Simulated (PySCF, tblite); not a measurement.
# C₅H₉BOSi: geometry, infrared bands and NMR shifts

What infrared bands and NMR shifts should C₅H₉BOSi (`C=CC1=C[C@H]1BO[SiH3]`) show?

Computed with tblite 0.8.0 and PySCF 2.14.0, with density-fitted response routines of our own, on a single molecule in the gas phase. Atoms count from 0, in the outputs and in this text.

**1. The molecule as given**

17 atoms, charge 0, multiplicity 1; geometry from: force field or distance geometry start.

Bonds of the start (Å): C0–C1 1.32, C1–C2 1.48, C2–C3 1.43, C3–C4 1.39, C4–B5 1.59, B5–O6 1.47, O6–Si7 1.73, C4–C2 1.40, C0–H8 1.08, C0–H9 1.08, C1–H10 1.08, C3–H11 1.09, C4–H12 1.11, B5–H13 1.19, Si7–H14 1.47, Si7–H15 1.48, Si7–H16 1.47.

**2. Relaxing the molecule with GFN2-xTB**

The job: settings as JSON, then the geometry in Å.

```
{"job": {"kind": "relax", "xc": "GFN2-xTB", "basis": "xTB"}, "charge": 0, "multiplicity": 1}
C     -1.477400     1.001300    -1.531400
C     -1.822000    -0.224600    -1.175000
C     -1.291500    -0.814800     0.075800
C     -1.227300    -1.905600     0.998500
C     -0.523400    -0.729600     1.237200
B      1.037300    -0.895800     0.984900
O      1.680400    -0.334600    -0.211000
Si     2.266300     1.220200     0.258000
H     -0.823600     1.607100    -0.919000
H     -1.880900     1.418100    -2.445900
H     -2.481700    -0.818300    -1.790100
H     -1.514400    -2.915100     1.310400
H     -0.935200    -0.103700     2.062000
H      1.692200    -1.510000     1.762000
H      2.847700     1.884500    -0.917300
H      1.151900     2.049600     0.767800
H      3.294500     1.083300     1.296200
```

Started as:

```bash
> OMP_NUM_THREADS=1 python probes_run.py task.json out
```

The driver reads the jobs from task.json and runs them one after another.

Output:

```text
step      E/eV     max force
  0    -604.69873    7.827
  1    -605.77514    3.005
  2    -605.92623    3.802
  3    -606.08141    0.803
  4    -606.14302    0.686
  5    -606.20948    0.731
  6    -606.24967    0.486
  7    -606.28657    0.475
  8    -606.32399    0.635
  9    -606.36446    0.518
 10    -606.39552    0.425
 11    -606.42705    0.483
 12    -606.45774    0.492
 13    -606.48887    0.428
 14    -606.51923    0.348
 15    -606.55039    0.501
 16    -606.58720    0.552
 17    -606.62725    0.446
 18    -606.65335    0.342
 19    -606.66915    0.274
 20    -606.68500    0.336
 21    -606.69796    0.336
 22    -606.71176    0.342
 23    -606.72559    0.267
 24    -606.74296    0.308
 25    -606.74928    0.270
 26    -606.75756    0.165
 27    -606.76152    0.164
 28    -606.76620    0.186
 29    -606.77121    0.224
 30    -606.77692    0.240
 31    -606.78240    0.189
 32    -606.78713    0.223
 33    -606.79285    0.187
 34    -606.79833    0.179
 35    -606.80270    0.164
 36    -606.80692    0.138
 37    -606.81046    0.149
 38    -606.81315    0.134
 39    -606.81537    0.115
 40    -606.81737    0.124
 41    -606.81929    0.111
 42    -606.82096    0.094
 43    -606.82235    0.092
 44    -606.82353    0.099
 45    -606.82450    0.074
 46    -606.82517    0.075
 47    -606.82598    0.072
 48    -606.82700    0.086
 49    -606.82849    0.112
 50    -606.83052    0.112
 51    -606.83300    0.119
 52    -606.83549    0.144
 53    -606.83779    0.149
 54    -606.84019    0.144
 55    -606.84352    0.168
 56    -606.84842    0.239
 57    -606.85435    0.219
 58    -606.85928    0.200
 59    -606.86160    0.178
 60    -606.86515    0.176
 61    -606.86740    0.124
 62    -606.87109    0.140
 63    -606.87345    0.163
 64    -606.87702    0.198
 65    -606.88010    0.167
 66    -606.88302    0.133
 67    -606.88561    0.122
 68    -606.88691    0.109
 69    -606.88868    0.081
 70    -606.88973    0.073
 71    -606.89059    0.081
 72    -606.89134    0.081
 73    -606.89228    0.083
 74    -606.89321    0.087
 75    -606.89398    0.062
 76    -606.89454    0.055
 77    -606.89506    0.067
 78    -606.89576    0.074
 79    -606.89679    0.079
 80    -606.89811    0.098
 81    -606.89958    0.126
 82    -606.90107    0.130
 83    -606.90250    0.101
 84    -606.90379    0.098
 85    -606.90500    0.093
 86    -606.90625    0.094
 87    -606.90757    0.163
 88    -606.90909    0.106
 89    -606.91087    0.106
 90    -606.91253    0.080
 91    -606.91381    0.110
 92    -606.91622    0.134
 93    -606.91845    0.105
 94    -606.92070    0.144
 95    -606.92269    0.094
 96    -606.92425    0.111
 97    -606.92566    0.085
 98    -606.92655    0.067
 99    -606.92711    0.063
100    -606.92773    0.056
101    -606.92849    0.061
102    -606.92905    0.074
103    -606.92940    0.055
104    -606.92964    0.045
105    -606.92987    0.044
106    -606.93014    0.058
107    -606.93045    0.043
108    -606.93082    0.047
109    -606.93135    0.062
110    -606.93212    0.064
111    -606.93310    0.104
112    -606.93413    0.078
113    -606.93507    0.085
114    -606.93594    0.074
115    -606.93687    0.062
116    -606.93792    0.091
117    -606.93928    0.099
118    -606.94030    0.111
119    -606.94133    0.102
120    -606.94201    0.080
121    -606.94262    0.058
122    -606.94300    0.064
123    -606.94368    0.080
124    -606.94486    0.082
125    -606.94587    0.111
126    -606.94676    0.065
127    -606.94741    0.060
128    -606.94781    0.065
129    -606.94818    0.064
130    -606.94856    0.044
131    -606.94909    0.039
132    -606.94945    0.045
133    -606.94988    0.053
134    -606.95026    0.054
135    -606.95066    0.059
136    -606.95110    0.060
137    -606.95172    0.066
138    -606.95252    0.094
139    -606.95338    0.082
140    -606.95406    0.059
141    -606.95459    0.060
142    -606.95506    0.053
143    -606.95550    0.078
144    -606.95593    0.057
145    -606.95633    0.046
146    -606.95675    0.037
147    -606.95705    0.043
148    -606.95756    0.044
149    -606.95796    0.056
150    -606.95831    0.054
151    -606.95859    0.044
152    -606.95886    0.038
153    -606.95912    0.047
154    -606.95938    0.056
155    -606.95970    0.044
156    -606.96012    0.051
157    -606.96066    0.063
158    -606.96140    0.088
159    -606.96231    0.101
160    -606.96361    0.080
161    -606.96468    0.066
162    -606.96570    0.099
163    -606.96634    0.061
164    -606.96698    0.070
165    -606.96738    0.042
166    -606.96767    0.039
167    -606.96786    0.036
168    -606.96817    0.038
169    -606.96838    0.043
170    -606.96856    0.035
171    -606.96869    0.044
172    -606.96881    0.026
173    -606.96891    0.019
174    -606.96897    0.017
175    -606.96900    0.012
176    -606.96902    0.008
```

Step by step: (not every step is listed)

| step | energy from step 0 (eV) | largest force (eV/Å) |
| --- | --- | --- |
| 0 | 0.0000 | 7.8270 |
| 1 | -1.0764 | 3.0047 |
| 2 | -1.2275 | 3.8020 |
| 3 | -1.3827 | 0.8027 |
| 4 | -1.4443 | 0.6860 |
| 5 | -1.5108 | 0.7309 |
| 6 | -1.5509 | 0.4858 |
| 7 | -1.5878 | 0.4750 |
| 8 | -1.6253 | 0.6347 |
| 24 | -2.0442 | 0.3085 |
| 40 | -2.1186 | 0.1238 |
| 56 | -2.1497 | 0.2390 |
| 72 | -2.1926 | 0.0808 |
| 88 | -2.2104 | 0.1062 |
| 104 | -2.2309 | 0.0453 |
| 120 | -2.2433 | 0.0798 |
| 136 | -2.2524 | 0.0596 |
| 152 | -2.2601 | 0.0378 |
| 168 | -2.2694 | 0.0378 |
| 171 | -2.2700 | 0.0439 |
| 172 | -2.2701 | 0.0260 |
| 173 | -2.2702 | 0.0194 |
| 174 | -2.2702 | 0.0170 |
| 175 | -2.2703 | 0.0118 |
| 176 | -2.2703 | 0.0085 |

Close pairs (by a distance rule), those that changed most:

| bond | before (Å) | after (Å) | change (Å) |
| --- | --- | --- | --- |
| B5–O6 | 1.469 | 1.326 | -0.143 |
| C2–C4 | 1.395 | 1.533 | +0.138 |
| C2–C3 | 1.430 | 1.300 | -0.131 |
| C3–C4 | 1.391 | 1.521 | +0.130 |
| O6–Si7 | 1.726 | 1.609 | -0.117 |
| C1–C2 | 1.481 | 1.416 | -0.065 |
| C4–B5 | 1.590 | 1.556 | -0.034 |
| C3–H11 | 1.095 | 1.061 | -0.034 |

The next job starts from the end point, and lists it.

**3. Vibrational analysis with GFN2-xTB**

The job: settings as JSON, then the geometry in Å.

```
{"job": {"kind": "ir", "xc": "GFN2-xTB", "basis": "xTB"}, "charge": 0, "multiplicity": 1}
C     -1.841168     0.306228    -2.049389
C     -2.242366    -0.627980    -1.188220
C     -1.559581    -0.894349     0.023633
C     -1.367275    -1.523856     1.144151
C     -0.357852    -0.424809     0.850879
B      1.095147    -0.728070     0.385491
O      2.082382     0.129062     0.605917
Si     2.711437     1.497702     1.172510
H     -0.964881     0.900913    -1.851531
H     -2.368752     0.498888    -2.967259
H     -3.121585    -1.230218    -1.383853
H     -1.625505    -2.257541     1.865813
H     -0.509429     0.506916     1.403046
H      1.349321    -1.725506    -0.193550
H      3.205138     2.190250    -0.016950
H      1.736600     2.333082     1.882870
H      3.771371     1.061318     2.079647
```

Output:

```text
mode    cm-1     km/mol
  1      29.9      0.26
  2      45.0      0.01
  3      74.3      0.39
  4      84.8      0.48
  5     119.5      0.20
  6     195.6      0.62
  7     209.4      0.19
  8     274.4      0.23
  9     347.3      2.79
 10     384.0      5.94
 11     524.8      1.84
 12     603.4     61.72
 13     627.6     16.97
 14     631.9     89.94
 15     665.3      2.29
 16     673.2      1.69
 17     755.6    192.28
 18     764.1     44.82
 19     769.6     37.68
 20     798.9    228.70
 21     831.7    518.87
 22     875.2      7.64
 23     897.7      7.79
 24     948.0      7.40
 25     979.0     15.74
 26     991.3     14.08
 27    1048.0     12.37
 28    1071.8     18.12
 29    1121.8     30.95
 30    1171.7    193.38
 31    1269.1     10.85
 32    1296.6      4.24
 33    1372.8    798.14
 34    1390.9      2.27
 35    1637.6      7.61
 36    1862.5      7.73
 37    2212.2    362.14
 38    2262.2    368.35
 39    2276.1    131.63
 40    2530.3    201.54
 41    2917.9    114.83
 42    3039.0     43.30
 43    3105.3     10.41
 44    3137.9     39.12
 45    3239.5      7.22
```

The strongest bands and the atoms that carry them (share of the mass-weighted mode):

| cm⁻¹ | km/mol | atoms |
| --- | --- | --- |
| 756 | 192.3 | H14 41 %, H16 41 % |
| 799 | 228.7 | H15 59 %, H14 18 %, H16 17 % |
| 832 | 518.9 | H16 26 %, H14 25 %, H15 24 %, Si7 19 % |
| 1172 | 193.4 | C4 31 %, C2 21 %, C3 14 %, H12 13 % |
| 1373 | 798.1 | B5 46 %, O6 43 % |
| 2212 | 362.1 | H15 89 % |
| 2262 | 368.4 | H14 61 %, H16 34 % |
| 2530 | 201.5 | H13 92 % |

**4. Shielding tensors: PBE0/pcSseg-1**

The job, as its differences from that of step 3:

```diff
@@ -1,2 +1,2 @@
-{"job": {"kind": "ir", "xc": "GFN2-xTB", "basis": "xTB"}, "charge": 0, "multiplicity": 1}
+{"job": {"kind": "nmr", "xc": "PBE0", "basis": "pcSseg-1"}, "charge": 0, "multiplicity": 1}
 C     -1.841168     0.306228    -2.049389
```

Method: GIAO PBE0/pcSseg-1 NMR shielding, non-relativistic, gas phase.

Output:

```text
coarse grid: 14808 points
cycle   1  E = -584.7883051395  dE =  1.176e+00  |g| = 7.206e-01  |ddm| = 3.794e+00
cycle   2  E = -584.6526771030  dE =  1.356e-01  |g| = 1.119e+00  |ddm| = 1.490e+00
cycle   3  E = -584.8867804592  dE = -2.341e-01  |g| = 1.215e-01  |ddm| = 1.006e+00
cycle   4  E = -584.8896715464  dE = -2.891e-03  |g| = 4.286e-02  |ddm| = 1.598e-01
cycle   5  E = -584.8900764039  dE = -4.049e-04  |g| = 1.773e-02  |ddm| = 6.384e-02
cycle   6  E = -584.8901567860  dE = -8.038e-05  |g| = 5.309e-03  |ddm| = 2.284e-02
cycle   7  E = -584.8901636531  dE = -6.867e-06  |g| = 1.588e-03  |ddm| = 6.352e-03
final grid: 138736 points
cycle   8  E = -584.9477158449  dE = -3.059e-05  |g| = 1.042e-02  |ddm| = 3.481e-02
cycle   9  E = -584.9476888093  dE =  2.704e-05  |g| = 1.577e-02  |ddm| = 2.047e-02
cycle  10  E = -584.9477386922  dE = -4.988e-05  |g| = 1.774e-03  |ddm| = 1.232e-02
cycle  11  E = -584.9477393987  dE = -7.065e-07  |g| = 3.937e-04  |ddm| = 1.889e-03
cycle  12  E = -584.9477394303  dE = -3.159e-08  |g| = 1.819e-04  |ddm| = 5.889e-04
cycle  13  E = -584.9477394380  dE = -7.697e-09  |g| = 3.582e-05  |ddm| = 1.797e-04
cycle  14  E = -584.9477394383  dE = -2.503e-10  |g| = 1.562e-05  |ddm| = 4.480e-05
converged SCF energy = -584.9477394383

GIAO shielding tensors (ppm)
atom      isotropic    diamagn.    paramagn.     s11        s22        s33       span
  0 C       53.018     257.170    -204.152    -56.433     52.136    163.349    219.782
  1 C       55.339     254.837    -199.498    -62.828     61.118    167.725    230.553
  2 C       64.087     258.874    -194.788    -68.919    105.885    155.294    224.213
  3 C       73.897     257.402    -183.505    -39.519     93.101    168.110    207.629
  4 C      167.565     247.600     -80.035    103.471    148.618    250.606    147.135
  5 B       51.208     194.950    -143.742     -0.668     58.744     95.548     96.215
  6 O      177.601     394.040    -216.439     11.085    139.151    382.567    371.482
  7 Si     397.246     879.635    -482.389    363.603    365.071    463.066     99.462
  8 H       25.991      35.025      -9.035     23.454     24.612     29.906      6.452
  9 H       25.622      28.377      -2.755     23.653     24.965     28.246      4.593
 10 H       24.514      28.219      -3.705     22.265     23.796     27.480      5.216
 11 H       24.696      34.787     -10.091     22.884     24.478     26.726      3.842
 12 H       30.674      33.402      -2.728     24.225     29.580     38.217     13.992
 13 H       26.900      30.871      -3.971     24.938     25.811     29.950      5.011
 14 H       26.455      29.156      -2.700     23.317     24.970     31.079      7.762
 15 H       26.125      29.900      -3.775     22.969     25.601     29.805      6.837
 16 H       26.457      27.926      -1.469     23.230     24.906     31.233      8.003
```

It took 56 s on 1 thread of Arm Neoverse N1, shared host; peak memory 0.84 GiB.

The references, computed at this level on geometries of the same kind, shield at (ppm): 1H TMS 31.72, 13C TMS 186.9, 29Si TMS 349.2, 17O H2O 336.1, 11B BF3·OEt2 100.1. Their shielding less the atom's gives the shift. The references are single molecules in the gas phase, so shifts against H2O, NH3, PH3, H3PO4 or CFCl3 are not on the usual liquid scales and can be off by tens of ppm. Atoms listed in one row are averaged.

| atoms | environment | σ (ppm) | δ (ppm) | δ scaled to CDCl3 |
| --- | --- | --- | --- | --- |
| C0 | terminal =CH2 carbon | 53.0 | 133.9 | 128.8 |
| C1 | alkene CH | 55.3 | 131.6 | 126.5 |
| C2 | fully substituted alkene carbon | 64.1 | 122.8 | 118.0 |
| C3 | alkene CH | 73.9 | 113.0 | 108.4 |
| C4 | three-membered-ring carbon | 167.6 | 19.4 | 17.0 |
| H10 | hydrogen on an alkene CH | 24.51 | 7.20 | 6.90 |
| H11 | hydrogen on an alkene CH | 24.70 | 7.02 | 6.72 |
| H9 | hydrogen on a terminal =CH2 carbon | 25.62 | 6.10 | 5.85 |
| H8 | hydrogen on a terminal =CH2 carbon | 25.99 | 5.73 | 5.50 |
| H14, H15, H16 | hydrogen on a silicon bonded to O | 26.35 | 5.37 | – |
| H13 | hydrogen on a boron bonded to C, O | 26.90 | 4.82 | – |
| H12 | hydrogen on a three-membered-ring carbon | 30.67 | 1.04 | 1.09 |
| B5 | boron bonded to C, O, H | 51.2 | 48.9 | – |
| O6 | oxygen bonded to B, Si | 177.6 | 158.5 | – |
| Si7 | silicon bonded to O, 3 H | 397.2 | -48.1 | – |

The scaled column applies a straight-line fit of computed shieldings to shifts measured in CDCl3 (root-mean-square error 0.16 ppm for H, 1.9 ppm for C).

The run also stored atomic charges by several schemes (e):

| atoms | Mulliken | IAO | Hirshfeld | ESP fit |
| --- | --- | --- | --- | --- |
| C0 | -0.12 | -0.29 | -0.08 | -0.38 |
| C1 | -0.20 | -0.15 | -0.04 | -0.17 |
| C2 | 0.07 | 0.03 | 0.01 | 0.11 |
| C3 | -0.14 | -0.15 | -0.04 | -0.37 |
| C4 | -0.40 | -0.30 | -0.13 | -0.09 |
| B5 | 0.51 | 0.26 | 0.18 | 0.45 |
| O6 | -0.56 | -0.61 | -0.24 | -0.44 |
| Si7 | 0.69 | 0.89 | 0.41 | 0.56 |

Mayer bond orders: C0–C1 1.88, C1–C2 1.12, C2–C3 1.60, C3–C4 0.92, C4–B5 0.97, B5–O6 1.15, O6–Si7 0.93, C4–C2 0.84.

Ring of atoms C2, C3, C4: NICS(0) -30.9, NICS(1) -6.5, NICS(1)zz -15.3 ppm (means of both faces).

In rings of three or four atoms NICS is ruled by the nearby σ bonds, so it says little on aromaticity.

**5. What came out**

```
                                                              quantity                                         value
                             strongest single infrared mode (GFN2-xTB)                         1373 cm⁻¹, 798 km/mol
                                          zero-point energy (GFN2-xTB)                                 74.4 kcal/mol
                                13C shifts against TMS (PBE0/pcSseg-1)          133.9, 131.6, 122.8, 113.0, 19.4 ppm
1H shifts against TMS (PBE0/pcSseg-1, means over atoms taken as alike)  7.20, 7.02, 6.10, 5.73, 5.37, 4.82, 1.04 ppm
                           11B shifts against BF3·OEt2 (PBE0/pcSseg-1)                                      48.9 ppm
                                17O shifts against H2O (PBE0/pcSseg-1)                                     158.5 ppm
                               29Si shifts against TMS (PBE0/pcSseg-1)                                     -48.1 ppm
```

In words: The optimisation took 176 steps and gained 2.270 eV; among the close pairs (by a distance rule), B5–O6 changed most, from 1.469 to 1.326 Å. No mode is imaginary among the 45: a minimum at this level. The strongest single mode, at 1373 cm⁻¹, moves mainly B5 and O6. GFN2-xTB is a fitted tight-binding method: band positions and strengths are rough. Its intensities can rank the bands wrongly. C0 (terminal =CH2 carbon) lies farthest downfield among carbon, at 133.9 ppm; the olefinic region. At PBE0/pcSseg-1: The largest span, 371 ppm, is at O6, where the paramagnetic term is -216 ppm.
